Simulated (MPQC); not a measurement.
# MgHBr (SMILES [MgH][Br]): G96LYP/def2-SVP

Aim: the energy difference between two shapes of MgHBr at G96LYP/def2-SVP, from 2 runs. 

The results are computed with MPQC 2.3.1.

5 further runs of the same task are left out: 1 that didn't finish, 4 set aside as unsound or not needed.

### 1 The structure to begin with

MgHBr has 3 atoms, charge 0, and is taken as a singlet. SMILES: `[MgH][Br]`. The shape comes from GFN2-xTB, which is rough for such elements, and wasn't checked as a minimum.

Bond lengths: Mg1–Br2 2.312 Å, Mg1–H3 1.564 Å. Angles: Br2–Mg1–H3 179.7°.

### 2 A single-point energy at G96LYP/def2-SVP

Input file input.in:

```
% emacs should use -*- KeyVal -*- mode
molecule<Molecule>: (
    symmetry = c1
    unit = bohr
    { atoms geometry } = {
        Mg [ -0.41116661     0.06905059    -0.21952948 ]
        Br [ 3.40511640    -0.61593733     1.79584453 ]
        H  [ -2.99394979     0.54688674    -1.57631505 ]
    }
)
basis<GaussianBasisSet>: (
    name = "def2-SVP"
    molecule = $:molecule
    basisdir = "."
    puream = yes
)
mpqc: (
    checkpoint = no
    savestate = no
    restart = no
    do_energy = yes
    do_gradient = no
    optimize = no
    mole<CLKS>: (
        molecule = $:molecule
        basis = $:basis
        total_charge = 0
        memory = 1000000000
        print_evals = yes
        maxiter = 100
        functional<StdDenFunctional>: ( name = "G96LYP" )
        integrator<RadialAngularIntegrator>: ( grid = xfine )
        guess_wavefunction<CLHF>: (
            molecule = $:molecule
            total_charge = 0
            memory = 1000000000
            value_accuracy = 1e-3
            basis<GaussianBasisSet>: (
                name = "STO-3G"
                molecule = $:molecule
            )
        )
    )
)
```

The basis set def2-SVP is read from a file made from the Basis Set Exchange's data (not shown).

Launch:

```console
$ mpqc input.in > input.out
```

The log of the run:

```text
MPQC: Massively Parallel Quantum Chemistry
[...]
      CLSCF::init: total charge = 0
[...]
      nbasis = 28
[...]
      iter     1 energy = -2741.6466516819 delta = 5.31522e-01
[...]
  WARNING: BeckeIntegrationWeight usually uses the atomic maximum
           probability radius, however this is not available for
[...]
  Integrated electron density error = -0.000577145445
  iter     1 energy = -2772.8119684111 delta = 2.85167e-01
[...]
  Integrated electron density error = -0.000001623037
  iter     9 energy = -2774.7638588981 delta = 9.04778e-05
  Integrated electron density error = -0.000001622876
  iter    10 energy = -2774.7638593782 delta = 3.24907e-05
  Integrated electron density error = -0.000001621258
  iter    11 energy = -2774.7638593987 delta = 5.19407e-06
  Integrated electron density error = -0.000001621254
  iter    12 energy = -2774.7638594021 delta = 2.81623e-06
[...]
  LUMO is    25   A =  -0.040865
  total scf energy = -2774.7638594021
Value of the MolecularEnergy: -2774.7638594021
[...]
        symmetry = c1
[...]
```

It took 19 s on 1 thread of Intel Xeon at 2.50GHz (Skylake/Cascade Lake), shared host.

### 3 The distorted shape

Input file mol.in:

```
% BrHMg
molecule<Molecule>: (
    symmetry = c1
    unit = bohr
    { atoms geometry } = {
        Mg [ -0.05333563     0.26846583    -0.39013018 ]
        Br [ 3.32044533    -0.85798479     1.61213481 ]
        H  [ -2.53819131     0.57592805    -1.50993842 ]
    }
)
basis<GaussianBasisSet>: (
    name = "def2-SVP"
    molecule = $:molecule
    basisdir = "."
    puream = yes
)
mpqc: (
    checkpoint = no
    savestate = no
    restart = no
    do_energy = yes
    do_gradient = no
    optimize = no
    mole<CLKS>: (
        molecule = $:molecule
        basis = $:basis
        total_charge = 0
        memory = 1000000000
        print_evals = yes
        maxiter = 100
        functional<StdDenFunctional>: ( name = "G96LYP" )
        integrator<RadialAngularIntegrator>: ( grid = xfine )
        guess_wavefunction<CLHF>: (
            molecule = $:molecule
            total_charge = 0
            memory = 1000000000
            value_accuracy = 1e-3
            basis<GaussianBasisSet>: (
                name = "STO-3G"
                molecule = $:molecule
            )
        )
    )
)
```

The basis set def2-SVP is read from a file made from the Basis Set Exchange's data (not shown).

Launch:

```console
$ mpqc mol.in > mol.out
```

The log of the run:

```text
MPQC: Massively Parallel Quantum Chemistry
[...]
      CLSCF::init: total charge = 0
[...]
      nbasis = 28
[...]
      iter     1 energy = -2741.7744893326 delta = 5.31083e-01
[...]
  WARNING: BeckeIntegrationWeight usually uses the atomic maximum
           probability radius, however this is not available for
[...]
  Integrated electron density error = 0.000810640482
  iter     1 energy = -2772.8058827553 delta = 2.90371e-01
[...]
  Integrated electron density error = -0.000004062465
  iter     9 energy = -2774.7422332735 delta = 6.13131e-05
  Integrated electron density error = -0.000002819929
  iter    10 energy = -2774.7422528768 delta = 2.73406e-05
  Integrated electron density error = -0.000002819853
  iter    11 energy = -2774.7422529017 delta = 6.37052e-06
  Integrated electron density error = -0.000002819364
  iter    12 energy = -2774.7422529051 delta = 2.34004e-06
[...]
  LUMO is    25   A =  -0.037903
  total scf energy = -2774.7422529051
Value of the MolecularEnergy: -2774.7422529051
[...]
        symmetry = c1
[...]
```

Wall time 16 s (1 thread of Intel Xeon at 2.50GHz (Skylake/Cascade Lake), shared host); peak memory 0.27 GiB.

### 4 Outcome

At G96LYP/def2-SVP:

| quantity | value |
| --- | --- |
| first shape: total energy | -2774.76386 Eh |
| first shape: HOMO energy | -6.62 eV |
| first shape: LUMO energy | -1.11 eV |
| first shape: HOMO–LUMO gap | 5.51 eV |
| distorted shape: total energy | -2774.74225 Eh |
| distorted shape: HOMO energy | -6.86 eV |
| distorted shape: LUMO energy | -1.03 eV |
| distorted shape: HOMO–LUMO gap | 5.83 eV |
| energy change with the atoms displaced | 0.588 eV |

With the atoms displaced the energy rises by 0.59 eV (56.7 kJ/mol). The first shape isn't relaxed at this level, so the change isn't measured from a minimum.
